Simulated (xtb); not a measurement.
# SnCNCl2O (SMILES O=C=[N][Sn]([Cl])[Cl]) at 4 levels

Wanted: a comparison of 4 runs (GFN-FF, GFN0-xTB, GFN1-xTB, GFN2-xTB) of SnCNCl2O. 

Program for the calculation: xtb 6.7.1.

### Step 1. The molecule

SnCNCl2O has 6 atoms, charge 0, and is taken as a doublet. As SMILES, `O=C=[N][Sn]([Cl])[Cl]`. The shape was relaxed beforehand at GFN2-xTB. This is one conformer, not always the lowest.

Bond lengths: O1–C2 1.157 Å, C2–N3 1.194 Å, N3–Sn4 2.142 Å, Sn4–Cl5 2.396 Å, Sn4–Cl6 2.399 Å. Angles: O1–C2–N3 176.0°, C2–N3–Sn4 153.1°, N3–Sn4–Cl5 102.3°, N3–Sn4–Cl6 102.5°, Cl5–Sn4–Cl6 106.2°.

### Step 2. Energy and gradient at GFN-FF (run 1)

input.xyz reads:

```xyz
6

O     -2.26592     1.87922     0.84518
C     -1.41916     1.15713     0.52746
N     -0.55219     0.37696     0.27394
Sn     0.88292    -0.52400    -1.03572
Cl     0.43936    -2.86082    -0.74609
Cl     2.95709    -0.09259     0.08903
```

The run is started by

```sh
$ xtb input.xyz --grad --uhf 1 --gfnff > xtb.out 2> xtb.err
```

The log of the run:

```text
* xtb version 6.7.1
[...]
         ::                     SUMMARY                     ::
         :::::::::::::::::::::::::::::::::::::::::::::::::::::
         :: total energy              -0.853239691626 Eh    ::
         :: gradient norm              0.184744232161 Eh/a0 ::
         ::.................................................::
         :: bond energy               -0.828098918469 Eh    ::
         :: angle energy               0.008826959673 Eh    ::
         :: torsion energy             0.000000000000 Eh    ::
         :: repulsion energy           0.072190735949 Eh    ::
         :: electrostat energy        -0.102145396151 Eh    ::
         :: dispersion energy         -0.003874325844 Eh    ::
         :: HB energy                  0.000000000000 Eh    ::
         :: XB energy                  0.000000000000 Eh    ::
         :: bonded atm energy         -0.000138746784 Eh    ::
         :: external energy            0.000000000000 Eh    ::
         :: add. restraining           0.000000000000 Eh    ::
         :: total charge               0.000000000000 e     ::
[...]
molecular dipole:
                 x           y           z       tot (Debye)
 q only:        1.419      -0.943      -1.266       5.395
           -------------------------------------------------
          | TOTAL ENERGY               -0.853239691626 Eh   |
          | GRADIENT NORM               0.184744232161 Eh/α |
           -------------------------------------------------
########################################################################
[WARNING] Runtime exception occurred
-1- gfnff_setup: Could not read topology file.
########################################################################
[...]
```

Standard error:

```text
normal termination of xtb
```

Wall time 0.027 s (1 thread of Intel Xeon Platinum 8488C (Sapphire Rapids), shared host).

### Step 3. Energy and forces at GFN0-xTB (run 2)

.CHRG reads:

```
0
```

.UHF reads:

```
1
```

start.xyz reads:

```xyz
6

O     -2.265921     1.879217     0.845183
C     -1.419159     1.157131     0.527462
N     -0.552192     0.376956     0.273935
Sn     0.882917    -0.523997    -1.035724
Cl     0.439363    -2.860816    -0.746090
Cl     2.957092    -0.092590     0.089034
```

The run is started by

```sh
$ xtb start.xyz --grad --gfn0 > start.out 2> xtb.err
```

The log of the run:

```text
* xtb version 6.7.1
[...]
[WARNING] Please study the warnings concerning your input carefully
-1- prog_main_parseArguments: The use of '--gfn0' is discouraged, please use '--gfn 0' next time
########################################################################
[...]
          :  # basis functions                  42          :
[...]
          :  # electrons                        33          :
[...]
 Zeroth order Hamiltonian       ...        0 min,  0.000 sec ( 13.634%)
[...]
         ::                     SUMMARY                     ::
         :::::::::::::::::::::::::::::::::::::::::::::::::::::
         :: total energy             -19.314099835567 Eh    ::
         :: gradient norm              0.117680179195 Eh/a0 ::
         :: HOMO-LUMO gap              5.512051428778 eV    ::
         ::.................................................::
         :: H0 energy                -19.285538120234 Eh    ::
         :: repulsion energy           0.121773416344 Eh    ::
         :: electrostat energy        -0.125021705174 Eh    ::
         :: -> Gsolv                   0.000000000000 Eh    ::
         ::    -> Gsasa                0.000000000000 Eh    ::
         ::    -> Gshift               0.000000000000 Eh    ::
         :: dispersion energy         -0.002209876479 Eh    ::
         :: short-range corr.         -0.023103550022 Eh    ::
         :: add. restraining           0.000000000000 Eh    ::
         :: total charge              -0.000000000000 e     ::
         :::::::::::::::::::::::::::::::::::::::::::::::::::::
[...]
        17        1.0000           -0.4061848             -11.0529 (HOMO)
        18                         -0.2036206              -5.5408 (LUMO)
[...]
     #   Z          covCN         q      C6AA      α(0)
     1   8 O        0.856    -0.485    23.375     6.487
     2   6 C        1.777     0.837    16.596     6.578
     3   7 N        1.720    -0.796    45.097     9.968
     4  50 Sn       2.423     0.798   374.019    38.879
     5  17 Cl       0.801    -0.177   102.601    15.483
     6  17 Cl       0.801    -0.178   102.634    15.485
[...]
          | TOTAL ENERGY              -19.314099835567 Eh   |
          | GRADIENT NORM               0.117680179195 Eh/α |
          | HOMO-LUMO GAP               5.512051428778 eV   |
           -------------------------------------------------
[...]
```

Standard error:

```text
normal termination of xtb
```

It took 0.043 s on 1 thread of Intel Xeon Platinum 8488C (Sapphire Rapids), shared host.

Run 3 isn't shown in full; the table further down has it.

### Step 4. Energy and gradient at GFN2-xTB (run 4)

input.xyz reads:

```xyz
6
start
O     -2.26592100     1.87921700     0.84518300
C     -1.41915900     1.15713100     0.52746200
N     -0.55219200     0.37695600     0.27393500
Sn     0.88291700    -0.52399700    -1.03572400
Cl     0.43936300    -2.86081600    -0.74609000
Cl     2.95709200    -0.09259000     0.08903400
```

The run is started by

```sh
$ xtb input.xyz --json --grad -u 1 --gfn 2 | tee input.out
```

The log of the run:

```text
* xtb version 6.7.1
[...]
          :  # basis functions                  42          :
[...]
          :  # electrons                        33          :
[...]
          :  Hamiltonian                  GFN2-xTB          :
[...]
          :  net charge                          0          :
          :  unpaired electrons                  1          :
[...]
   *** convergence criteria satisfied after 22 iterations ***
[...]
         ::                     SUMMARY                     ::
         :::::::::::::::::::::::::::::::::::::::::::::::::::::
         :: total energy             -20.444886623255 Eh    ::
         :: gradient norm              0.000903657614 Eh/a0 ::
         :: HOMO-LUMO gap              5.711332836622 eV    ::
         ::.................................................::
         :: SCC energy               -20.575283471740 Eh    ::
         :: -> isotropic ES            0.007504906306 Eh    ::
         :: -> anisotropic ES          0.005392981678 Eh    ::
         :: -> anisotropic XC          0.004452787697 Eh    ::
         :: -> dispersion             -0.005798982682 Eh    ::
         :: repulsion energy           0.130396848485 Eh    ::
         :: add. restraining           0.000000000000 Eh    ::
         :: total charge               0.000000000015 e     ::
         :::::::::::::::::::::::::::::::::::::::::::::::::::::
[...]
        17        1.0000           -0.4272958             -11.6273 (HOMO)
        18                         -0.2174082              -5.9160 (LUMO)
[...]
     #   Z          covCN         q      C6AA      α(0)
     1   8 O        0.856    -0.261    19.099     5.859
     2   6 C        1.777     0.335    23.776     7.882
     3   7 N        1.720    -0.317    28.964     7.961
     4  50 Sn       2.423     0.489   384.446    39.568
     5  17 Cl       0.801    -0.121   102.810    15.511
     6  17 Cl       0.801    -0.124   102.907    15.518
[...]
molecular dipole:
                 x           y           z       tot (Debye)
 q only:        0.574      -0.230      -1.055
   full:        0.324       0.159      -1.505       3.933
molecular quadrupole (traceless):
[...]
          | TOTAL ENERGY              -20.444886623255 Eh   |
          | GRADIENT NORM               0.000903657614 Eh/α |
          | HOMO-LUMO GAP               5.711332836622 eV   |
           -------------------------------------------------
[...]
```

Standard error:

```text
normal termination of xtb
```

Wall time 0.047 s (1 thread of Intel Xeon Platinum 8488C (Sapphire Rapids), shared host).

### Step 5. All runs side by side

| run | level | energy (Eh) | dipole moment (D) | dispersion energy (kJ/mol) | largest force (eV/Å) | wall time |
| --- | --- | --- | --- | --- | --- | --- |
| 1 | GFN-FF | -0.853240 | 5.39 | -10.17 | 7.053 | 0.027 s |
| 2 | GFN0-xTB | -19.314100 | 3.07 | -5.80 | 4.748 | 0.043 s |
| 3 | GFN1-xTB | -21.063124 | 4.53 | -7.56 | 1.072 | 0.043 s |
| 4 | GFN2-xTB | -20.444887 | 3.93 | -15.23 | 0.036 | 0.047 s |

### Step 6. Results

| quantity | value |
| --- | --- |
| run 4: total energy | -20.44489 Eh |
| run 4: dipole moment | 3.93 D |
| run 4: HOMO energy (partly filled) | -11.63 eV |
| run 4: LUMO energy | -5.92 eV |
| run 4: dispersion energy | -15.23 kJ/mol |
| run 4: largest force on an atom | 0.036 eV/Å |
| run 4: mean polarisability (D4 model) | 92.3 bohr³ |

In words: The dipole moment runs from 3.07 D (GFN0-xTB) to 5.39 D (GFN-FF). All runs together took 0.16 s, the longest 0.047 s.
